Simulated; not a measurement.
# HfC2: from a guess to a relaxed structure, part 2 of 2

The task: take a trial cell of HfC2 to zero force and stress.

DFT PBE, scalar-relativistic, plane waves, PAW. Earlier steps stand in the parts before.

### 4 Final relaxation

The end of the coarse run is made exact in the group found at a tolerance of 0.06 Å and reduced to its primitive cell.

The input, input.yaml:

```yaml
crystal:
  lattice:
    - [0.0, 2.6596276304, 2.6596276304]
    - [2.6596276304, 0.0, 2.6596276304]
    - [2.6596276304, 2.6596276304, 0.0]
  atoms:
    - { symbol: Hf, position: [0.0, 0.0, 0.0] }
    - { symbol: C, position: [0.25, 0.25, 0.25] }
    - { symbol: C, position: [0.75, 0.75, 0.75] }
basis:
  ecutwfc: 420
kpoints:
  mp_grid: { grid: [16, 16, 16] }
hamiltonian:
  xc: pbe
scf:
  occupations: { method: gaussian, width: 0.1 }
output:
  forces: true
  stress: true
  eigenvalues: true
relax:
  adjacent_minimum: "off"
  f_tol: 0.01
  max_steps: 80
  cell: { stress_tol: 0.05 }
```

Run with:

```sh
$ dft run input.yaml --threads 1 --pin off --max-ram 2560MiB --backend cpu --events-out ev --progress --plain --runs-dir out
```

The log of the run:

```text
Warning: RAYON_NUM_THREADS=1 ignored (pool sized by the plan → 1); use --threads N
Engine: dft, x86_64-unknown-linux-gnu
Pseudopotentials: kind: paw
Pseudopotential: Hf, paw, valence charge 26, recommended cutoff 420 eV (normal), Hf.paw
Pseudopotential: C, paw, valence charge 4, recommended cutoff 420 eV (normal), C.paw
Functional definition: PBE
  parameter kappa = 0.804
  parameter beta = 0.06672455060314922
  exchange = pbe_x(kappa = kappa, mu = beta*pi^2/3)
  correlation = pbe_c(beta = beta)
Crystal: 3 atoms, lattice volume = 37.626 Å³
Basis set: ecut = 420 eV, 725 PW (Γ), exchange–correlation on 54×54×54 points (8 copies of the dense FFT grid, shifted against one another)
Bands: 21, of which v1, the nominal top of the filled ones, is band 17 counted from 1 (16 counted from 0)
Symmetry: 48 space group operations
Space group: Fm-3m (ITA 225), of the structure as read, at distance tolerance 3.4e-5 Å
k-points: 145 of 4096
Non-local potential: Hf, projectors of the file, l = 0: 3, l = 1: 2, l = 2: 2, l = 3: 3
Non-local potential: C, projectors of the file, l = 0: 2, l = 1: 2, l = 2: 1
PAW form: soft (Blöchl's): semilocal exchange-correlation on the pseudo side does not see the compensation charge
PAW one-centre angular grid: Hf, 590 points (default); XC on 64 Gauss nodes
PAW one-centre angular grid: C, 110 points (default); XC on 64 Gauss nodes
Initial density: superposition of atomic densities (neutral atoms: chi_scale 0, normalization atom), corrected by the library's trained network
Initial wavefunctions: pseudopotential atomic-orbital guess
Functional: x = pbe(κ = 0.804, μ = 0.2195149727645171), c = pbe(β = 0.06672455060314922)
SCF iter   1: F=—  HF=-16219.478163 eV  |F-HF|=—  |Δ(HF+E_count)|=         —  Δρ=8.24e-3  dr2=2.92e-2  ethr=1.77e-3  ⟨swp⟩=3.4  Hψ=11217  notcnv=0
preconditioner: auto → LDOS  [metal: Δε(μ)=0.009 eV  Ē_g=14.995 eV  σ=0.100 eV  W_gap=0.05  n_scr=14 (ndim 8)  ℏωp=34.2 eV  f_vac=0.019  D(μ)=1.53/eV (n_scr^D=14)  β→1.0]
SCF iter   2: F=—  HF=-16219.470633 eV  |F-HF|=—  |Δ(HF+E_count)|=   7.53e-3  Δρ=1.44e-3  dr2=2.49e-4  ethr=8.57e-5  ⟨swp⟩=2.0  Hψ=5269  notcnv=0
SCF iter   3: F=—  HF=-16219.470927 eV  |F-HF|=—  |Δ(HF+E_count)|=   2.95e-4  Δρ=4.14e-4  dr2=6.88e-5  ethr=7.31e-7  ⟨swp⟩=2.0  Hψ=5532  notcnv=0  defer=1
SCF iter   4: F=—  HF=-16219.470891 eV  |F-HF|=—  |Δ(HF+E_count)|=   3.67e-5  Δρ=1.94e-4  dr2=8.49e-6  ethr=2.02e-7  ⟨swp⟩=2.0  Hψ=5505  notcnv=0  defer=1
SCF iter   5: F=—  HF=-16219.470868 eV  |F-HF|=—  |Δ(HF+E_count)|=   2.27e-5  Δρ=8.88e-5  dr2=1.70e-6  ethr=2.50e-8  ⟨swp⟩=2.4  Hψ=5161  notcnv=0  defer=1
SCF iter   6: F=—  HF=-16219.470865 eV  |F-HF|=—  |Δ(HF+E_count)|=   2.70e-6  Δρ=1.86e-5  dr2=7.71e-8  ethr=2.94e-10  ⟨swp⟩=3.7  Hψ=13955  notcnv=0
SCF iter   7: F=-16219.470865 eV  HF=-16219.470865 eV  |F-HF|=3.66e-9  |Δ(HF+E_count)|=   1.21e-7  Δρ=2.01e-6  dr2=8.90e-10  ethr=2.27e-10  ⟨swp⟩=4.5  Hψ=10784  notcnv=0
SCF 1 converged in 7 iterations: F = -16219.470865 eV  dr2 = 8.90e-10
relax step   1: F+E_penalty+E_count = -16219.47086519 eV  Δ(F+E_penalty+E_count) = +0.000e0 eV  max|allowed force component| = 3.084e-17 eV/Å  Δτ_max = 0.0000 Å  P = -0.857 GPa  Ω = 37.626 Å³  (7 SCF iters, dr2 threshold 1.00e-7 eV, accepted)
Crystal: 3 atoms, lattice volume = 37.386 Å³
Initial density: handed on by an earlier stage of this run
Initial wavefunctions: those handed on with the density
iter 1 solved again at ethr=4.32e-7 eV; its pass at ethr=3.10e-3 eV (dr2=1.47e-4 eV) is discarded
SCF iter   1: F=—  HF=-16219.471797 eV  |F-HF|=—  |Δ(HF+E_count)|=         —  Δρ=5.55e-4  dr2=1.26e-4  ethr=4.32e-7  ⟨swp⟩=2.0  Hψ=17761  notcnv=0
preconditioner: auto → LDOS  [metal: Δε(μ)=0.027 eV  Ē_g=15.058 eV  σ=0.100 eV  W_gap=0.15  n_scr=14 (ndim 8)  ℏωp=34.4 eV  f_vac=0.025  D(μ)=1.56/eV (n_scr^D=14)  β→1.0]
SCF iter   2: F=—  HF=-16219.471753 eV  |F-HF|=—  |Δ(HF+E_count)|=   4.44e-5  Δρ=1.14e-4  dr2=2.93e-6  ethr=3.71e-7  ⟨swp⟩=2.0  Hψ=4223  notcnv=0
SCF iter   3: F=—  HF=-16219.471755 eV  |F-HF|=—  |Δ(HF+E_count)|=   2.07e-6  Δρ=5.87e-5  dr2=9.85e-7  ethr=8.82e-10  ⟨swp⟩=6.2  Hψ=15363  notcnv=0
SCF iter   4: F=—  HF=-16219.471754 eV  |F-HF|=—  |Δ(HF+E_count)|=   1.14e-6  Δρ=1.80e-5  dr2=1.05e-7  ethr=8.82e-10  ⟨swp⟩=3.2  Hψ=13346  notcnv=0
SCF iter   5: F=-16219.471754 eV  HF=-16219.471754 eV  |F-HF|=2.57e-8  |Δ(HF+E_count)|=   1.83e-7  Δρ=3.84e-6  dr2=4.61e-9  ethr=3.09e-10  ⟨swp⟩=4.3  Hψ=10403  notcnv=0
SCF 2 converged in 5 iterations: F = -16219.471754 eV  dr2 = 4.61e-9
relax step   2: F+E_penalty+E_count = -16219.47175380 eV  Δ(F+E_penalty+E_count) = -8.886e-4 eV  max|allowed force component| = 1.496e-16 eV/Å  Δτ_max = 0.0000 Å  P = +0.255 GPa  Ω = 37.386 Å³  energy of the carried Pulay correction = +4.332e-4 eV  (5 SCF iters, dr2 threshold 3.00e-7 eV, accepted)
Crystal: 3 atoms, lattice volume = 37.441 Å³
iter 1 solved again at ethr=2.21e-8 eV; its pass at ethr=3.10e-3 eV (dr2=7.52e-6 eV) is discarded
SCF iter   1: F=—  HF=-16219.471710 eV  |F-HF|=—  |Δ(HF+E_count)|=         —  Δρ=1.27e-4  dr2=6.54e-6  ethr=2.21e-8  ⟨swp⟩=2.0  Hψ=17755  notcnv=0
preconditioner: auto → LDOS  [metal: Δε(μ)=0.028 eV  Ē_g=15.059 eV  σ=0.100 eV  W_gap=0.15  n_scr=14 (ndim 8)  ℏωp=34.3 eV  f_vac=0.025  D(μ)=1.56/eV (n_scr^D=14)  β→1.0]
SCF iter   2: F=—  HF=-16219.471698 eV  |F-HF|=—  |Δ(HF+E_count)|=   1.15e-5  Δρ=3.07e-5  dr2=2.13e-7  ethr=1.92e-8  ⟨swp⟩=2.0  Hψ=5517  notcnv=0
SCF iter   3: F=—  HF=-16219.471698 eV  |F-HF|=—  |Δ(HF+E_count)|=   2.43e-7  Δρ=2.56e-5  dr2=1.90e-7  ethr=4.79e-10  ⟨swp⟩=5.9  Hψ=14436  notcnv=0
SCF iter   4: F=-16219.471698 eV  HF=-16219.471698 eV  |F-HF|=7.45e-9  |Δ(HF+E_count)|=   2.88e-7  Δρ=2.28e-6  dr2=2.02e-9  ethr=4.79e-10  ⟨swp⟩=3.0  Hψ=12506  notcnv=0
SCF 3 converged in 4 iterations: F = -16219.471698 eV  dr2 = 2.02e-9
relax step   3: F+E_penalty+E_count = -16219.47169796 eV  Δ(F+E_penalty+E_count) = +5.584e-5 eV  max|allowed force component| = 1.079e-16 eV/Å  Δτ_max = 0.0000 Å  P = -0.002 GPa  Ω = 37.441 Å³  energy of the carried Pulay correction = +3.341e-4 eV  (4 SCF iters, dr2 threshold 1.63e-7 eV, accepted)
Initial wavefunctions: pseudopotential atomic-orbital guess (no wavefunctions were taken with the density)
iter 1 solved again at ethr=4.09e-8 eV; its pass at ethr=3.10e-3 eV (dr2=1.39e-5 eV) is discarded
SCF iter   1: F=—  HF=-16219.471375 eV  |F-HF|=—  |Δ(HF+E_count)|=         —  Δρ=1.92e-5  dr2=2.52e-8  ethr=4.09e-8  ⟨swp⟩=3.4  Hψ=19919  notcnv=0
preconditioner: auto → LDOS  [metal: Δε(μ)=0.027 eV  Ē_g=15.059 eV  σ=0.100 eV  W_gap=0.15  n_scr=14 (ndim 8)  ℏωp=34.3 eV  f_vac=0.025  D(μ)=1.56/eV (n_scr^D=14)  β→1.0]
SCF iter   2: F=—  HF=-16219.471364 eV  |F-HF|=—  |Δ(HF+E_count)|=   1.13e-5  Δρ=3.83e-6  dr2=3.19e-9  ethr=7.41e-11  ⟨swp⟩=2.2  Hψ=5626  notcnv=0
SCF iter   3: F=—  HF=-16219.471364 eV  |F-HF|=—  |Δ(HF+E_count)|=   4.97e-9  Δρ=2.42e-6  dr2=1.39e-9  ethr=9.38e-12  ⟨swp⟩=2.3  Hψ=5630  notcnv=0
SCF iter   4: F=—  HF=-16219.471364 eV  |F-HF|=—  |Δ(HF+E_count)|=   1.44e-9  Δρ=6.81e-7  dr2=9.93e-11  ethr=4.08e-12  ⟨swp⟩=2.0  Hψ=5493  notcnv=0
SCF iter   5: F=-16219.471364 eV  HF=-16219.471364 eV  |F-HF|=1.82e-12  |Δ(HF+E_count)|=  8.00e-11  Δρ=1.22e-7  dr2=3.64e-12  ethr=1.00e-12  ⟨swp⟩=6.0  Hψ=14831  notcnv=0
SCF 4 converged in 5 iterations: F = -16219.471364 eV  dr2 = 3.64e-12
relax step   4: F+E_penalty+E_count = -16219.47136361 eV  Δ(F+E_penalty+E_count) = +3.344e-4 eV  max|allowed force component| = 1.511e-16 eV/Å  Δτ_max = 0.0000 Å  P = -0.011 GPa  Ω = 37.441 Å³  stress off target by 1.10e-2 GPa  SCF on the basis re-selected at this cell (its energy is not comparable with the rows above)  (5 SCF iters)
basis re-selected at this cell: Δ(F+E_penalty+E_count) = +3.344e-4 eV, ΔP = -0.009 GPa vs the last step (what re-selecting the basis moved, of the pressure what is left beyond the Pulay correction that the steps carried, after the strain that the cell walked since its last selection, with what the two solves' SCF thresholds leave and, on support functions, any second-order correction that the steps lacked; it is no measure of the basis error at this ecutwfc). This SCF's stress stands 1.10e-2 GPa from its target on what of the cell is left free (relax.cell.stress_tol is 5.00e-2 GPa) and its largest allowed force component is 1.51e-16 eV/Å (relax.f_tol is 1.00e-2 eV/Å): within both
SCF converged after 5 iterations
Free energy (F): -16219.471364 eV
Harris-Foulkes:  -16219.471364 eV  (|F-HF|=1.82e-12)
Internal energy: -16219.463549 eV  (E = F + TS)
E sigma→0 (E₀):  -16219.467456 eV
Entropy (-TS):   -0.007815 eV (-2.605 meV/atom)
Fermi energy:    14.824117 eV
--- Per-component energies (eV) ---
  E_band       = -21.026195
  E_kinetic    = 588.604069
  E_local      = -5952.508432  (includes V_loc(G=0)·N_el)
  E_nonlocal   = -1187.645089
  E_hartree    = 2750.556408
  E_xc         = -393.583557
  E_vxc        = -381.836904  (∫ρ·V_xc dr)
  E_paw        = -7124.381518  (= ΣΔE_a)
  E_vpaw       = 1411.247491  (= ΣTr[D̂ρ^β])
  E_aug_tail   = 0.000007  (compensation charges beyond the density's cutoff)
  E_ewald      = -4900.505436
  E_smearing   = -0.007815  (= −TS)
  E_closure    = -0.000000  (closes the sum)
  Σ components = -16219.471364   (vs F -16219.471364, Δ=0.00e0)
--- Forces (eV/Å), atoms counted from 1 ---
  atom   1  Hf     0.00000000    -0.00000000     0.00000000
  atom   2  C     -0.00000000    -0.00000000    -0.00000000
  atom   3  C      0.00000000     0.00000000    -0.00000000
  max |Σ_I F_I| component: 3.70e-17 eV/Å
--- Stress (GPa, compression-positive) ---
       -0.011019       0.000000       0.000000
        0.000000      -0.011019       0.000000
       -0.000000       0.000000      -0.011019
  P = ⅓ Tr σ = -0.0110 GPa (-0.110 kbar)
--- Band table (eV; the first three rows and the last of 145) ---
  k-point 0: bands = ["-46.6341", "-15.2941", "-15.2941", "-15.2941", "1.7828", "3.2899", "3.4017", "3.4017", "3.4017", "3.4431", "3.4431", "3.4431", "8.5975", "10.3301", "10.3301", "10.3301", "16.7007", "16.7007", "16.7007", "17.3954", "17.3954"]
  k-point 1: bands = ["-46.6339", "-15.3031", "-15.2954", "-15.2954", "1.8472", "3.2919", "3.4022", "3.4022", "3.4027", "3.4420", "3.4420", "3.4431", "8.2893", "10.3721", "10.3721", "10.6942", "16.3049", "16.3049", "16.5991", "17.8035", "17.8035"]
  k-point 2: bands = ["-46.6331", "-15.3287", "-15.2991", "-15.2991", "2.0349", "3.2979", "3.4038", "3.4038", "3.4064", "3.4392", "3.4392", "3.4432", "7.7134", "10.4925", "10.4925", "11.4269", "15.7490", "15.7490", "16.3147", "18.3752", "18.3752"]
  k-point 144: bands = ["-46.6249", "-15.4500", "-15.4500", "-15.3785", "3.3821", "3.3821", "3.4124", "3.4166", "3.4199", "3.4208", "3.4208", "5.3185", "5.3185", "10.0913", "10.1921", "13.5739", "13.5739", "15.0231", "17.5429", "18.7036", "19.5007"]
--- Relaxed structure (3 steps of the walk, 3 accepted, 1 SCFs on fresh bases) ---
  F+E_penalty+E_count = -16219.47136361 eV   max|allowed force component| = 1.511e-16 eV/Å   (the final SCF, on the basis selected at the relaxed cell)
  cell:  # Å, volume = 37.4411 Å³
    - [-4.585834829606032e-34, 2.655255218279069, 2.655255218279069]
    - [2.655255218279069, -1.0827665569903128e-33, 2.655255218279069]
    - [2.655255218279069, 2.655255218279069, -1.1464587074015077e-34]
  atoms:
    - { symbol: Hf, position: [-1.7411931081531277e-35, 1.841767439309987e-35, 3.8155386882633525e-35] }
    - { symbol: C, position: [0.25000000000000006, 0.25000000000000006, 0.25000000000000006] }
    - { symbol: C, position: [0.7500000000000002, 0.7500000000000002, 0.7500000000000002] }
```

Run time: 63 s. Hardware: 1 thread of Intel Xeon at 2.50GHz (Skylake/Cascade Lake), shared host; peak memory 0.43 GiB.

Relaxation path:

```csv
step,E - E(step 1) (eV/cell),largest force component (eV/Å),pressure (GPa),volume (Å³)
1,0.0000,0.0000,-0.86,37.63
2,-0.0009,0.0000,0.26,37.39
3,-0.0008,0.0000,0.00,37.44
4,-0.0005,0.0000,-0.01,37.44
```

Step 1 is the start. Step 4 repeats the geometry before it on a plane-wave basis chosen anew for that cell, so its energy need not be comparable with the rows above.

Lengths and angles in the start's conventional setting:

|  | before | after | change |
| --- | --- | --- | --- |
| a (Å) | 5.319 | 5.311 | -0.2 % |
| b (Å) | 5.319 | 5.311 | -0.2 % |
| c (Å) | 5.319 | 5.311 | -0.2 % |
| volume (Å³/atom) | 12.54 | 12.48 | -0.5 % |
| shortest distance (Å) | 2.303 | 2.300 | -0.2 % |
| space group (0.01 Å) | Fm-3m | Fm-3m | same |

The run keeps the 48 symmetry operations of the start, so it could not have lowered the symmetry.

### 5 Results

The summary covers parts 1 to 2. Changes of volume or cell count from the first structure of part 1.

| quantity | value |
| --- | --- |
| symmetry at the end (tolerance 0.05 Å) | space group Fm-3m (No. 225) |
| conventional cell | a = 5.311 Å, b = 5.311 Å, c = 5.311 Å, α = 90.00°, β = 90.00°, γ = 90.00° |
| volume | 12.48 Å³/atom |
| energy over the elements | +1.26 eV/atom |
| gap on the mesh | none (metal) |

What this shows: The space group Fm-3m (No. 225) is kept, and the volume per atom shrinks by 18.1 % from the first guess. With a positive formation energy it can't be a ground state. No finished test with a distortion of lower symmetry is shown, so the end may be a saddle point. Spin-orbit coupling is left out for Hf.
